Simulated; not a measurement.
**C2H4OSe: rigid scan of one bond length in Python**

A script is to give a rigid scan of one bond length; the system is C2H4OSe. SMILES: COC=[Se].

All numbers are computed with the Python package of the program. Level of theory: r2SCAN0/def2-SVP.

### Step 1. Starting point

Bond lengths: C1–O2 1.377 Å, O2–C3 1.377 Å, C3–Se4 2.001 Å, C1–H5 1.139 Å, C1–H6 1.090 Å, C1–H7 1.142 Å, C3–H8 1.139 Å. Angles: C1–O2–C3 120.3°, O2–C1–H5 109.4°, O2–C1–H6 116.1°, O2–C1–H7 111.1°, H5–C1–H6 108.2°, H5–C1–H7 104.2°, H6–C1–H7 107.2°, O2–C3–Se4 124.5°, O2–C3–H8 121.7°, Se4–C3–H8 113.4°.

Input file c2h4ose.xyz:

```xyz
8

C    -0.51090    0.89240    0.43860
O    -0.44370   -0.47190    0.26600
C     0.56460   -1.02800   -0.48850
Se    0.85810   -2.99380   -0.71600
H    -1.44830    1.15260    1.03160
H     0.34360    1.35610    0.93110
H    -0.65420    1.42580   -0.56040
H     1.38300   -0.39020   -0.95820
```

### Step 2. The script

File c2h4ose.py:

```python
# -*- coding: utf-8 -*-
"""Stretching a bond of C2H4OSe, the rest held rigid."""

import dft
import matplotlib.pyplot as plt
import numpy as np

SETTINGS = {
    "basis_set": "def2-SVP",
    "functional": "r2scan0",
}

system = dft.Crystal.molecule_from_extxyz("c2h4ose.xyz")

symbols = [site.symbol for site in system.cartesian_sites]
start = np.array([site.position_ang for site in system.cartesian_sites])
axis = (start[0] - start[1]) / np.linalg.norm(start[0] - start[1])
moving = [0, 4, 5, 6]
lengths, energies = [1.212, 1.267, 1.322, 1.377, 1.432, 1.487, 1.542, 1.625], []
for length in lengths:
    xyz = start.copy()
    xyz[moving] += (length - np.linalg.norm(start[0] - start[1])) * axis
    point = dft.Crystal.molecule()
    for symbol, xyz in zip(symbols, xyz):
        point = point.atom(symbol, xyz.tolist())
    base = (
        point.calculation()
        .basis(gaussian=SETTINGS["basis_set"])
        .functional(SETTINGS["functional"])
    )
    r = base.run().report
    energies.append(r["free_energy_ev"])
    print(f"r = {length:6.3f} A  E = {energies[-1]:.5f} eV  <S^2> = {abs(r['mean_field']['state']['spin_squared']):.3f}")

# quartic fit about the minimum
fit = np.polynomial.Polynomial.fit(lengths, np.array(energies) - min(energies), 4).convert()
roots = [r.real for r in fit.deriv().roots() if abs(r.imag) < 1e-9 and fit.deriv(2)(r.real) > 0]
r_e = min(roots, key=lambda r: abs(r - lengths[int(np.argmin(energies))]))
print(f"minimum of the fit at {r_e:.4f} A, force constant {fit.deriv(2)(r_e):.2f} eV/A^2")
plt.figure(figsize=(4.5, 3))
plt.plot(lengths, np.array(energies) - min(energies), "o-")
plt.xlabel("bond length (A)")
plt.ylabel("E - E(min) (eV)")
plt.tight_layout()
plt.savefig("scan.png", dpi=100)
```

### Step 3. Launch

Launch:

```console
$ python c2h4ose.py
```

The log of the run:

```text
r =  1.212 A  E = -69518.27505 eV  <S^2> = 0.000
r =  1.267 A  E = -69518.81000 eV  <S^2> = 0.000
r =  1.322 A  E = -69519.10558 eV  <S^2> = 0.000
r =  1.377 A  E = -69519.22583 eV  <S^2> = 0.000
r =  1.432 A  E = -69519.21902 eV  <S^2> = 0.000
r =  1.487 A  E = -69519.12150 eV  <S^2> = 0.000
r =  1.542 A  E = -69518.96062 eV  <S^2> = 0.000
r =  1.625 A  E = -69518.64169 eV  <S^2> = 0.000
minimum of the fit at 1.3996 A, force constant 36.47 eV/A^2
```

Wall time 37 s (1 thread of Arm Neoverse V2, shared host); peak memory 0.31 GiB.

Lines on the test bed's own set-up are left out of the output.

A comment line of the script is reworded here; the code is as run.

### Step 4. What each run gave

The 8 runs, in the order started:

```csv
run,distance (Å),energy from run 4 (eV),SCF cycles,CPU time (s)
1,1.21,0.9508,18,4.4
2,1.27,0.4158,18,4.3
3,1.32,0.1203,18,4.3
4,1.38,0.0000,18,4.3
5,1.43,0.0068,18,4.3
6,1.49,0.1043,18,4.4
7,1.54,0.2652,18,4.9
8,1.62,0.5841,18,4.9
```

### Step 5. Outcome

| quantity | value |
| --- | --- |
| bond length at the fit's minimum | 1.3996 Å |
| runs compared | 8 |
| range of energy | 0.951 eV |
| lowest point, distance (Å) | 1.38 |

**Reading.** The curve has its lowest point inside the range, at 1.38. The ends stand 0.951 and 0.584 eV above it. The distance scanned is the script's pair 1, 0. The rest of the molecule is held rigid at a force-field or estimated start geometry, and the basis set is modest; single-reference methods fail as a bond breaks. The orbitals are restricted, so S² is zero by construction.
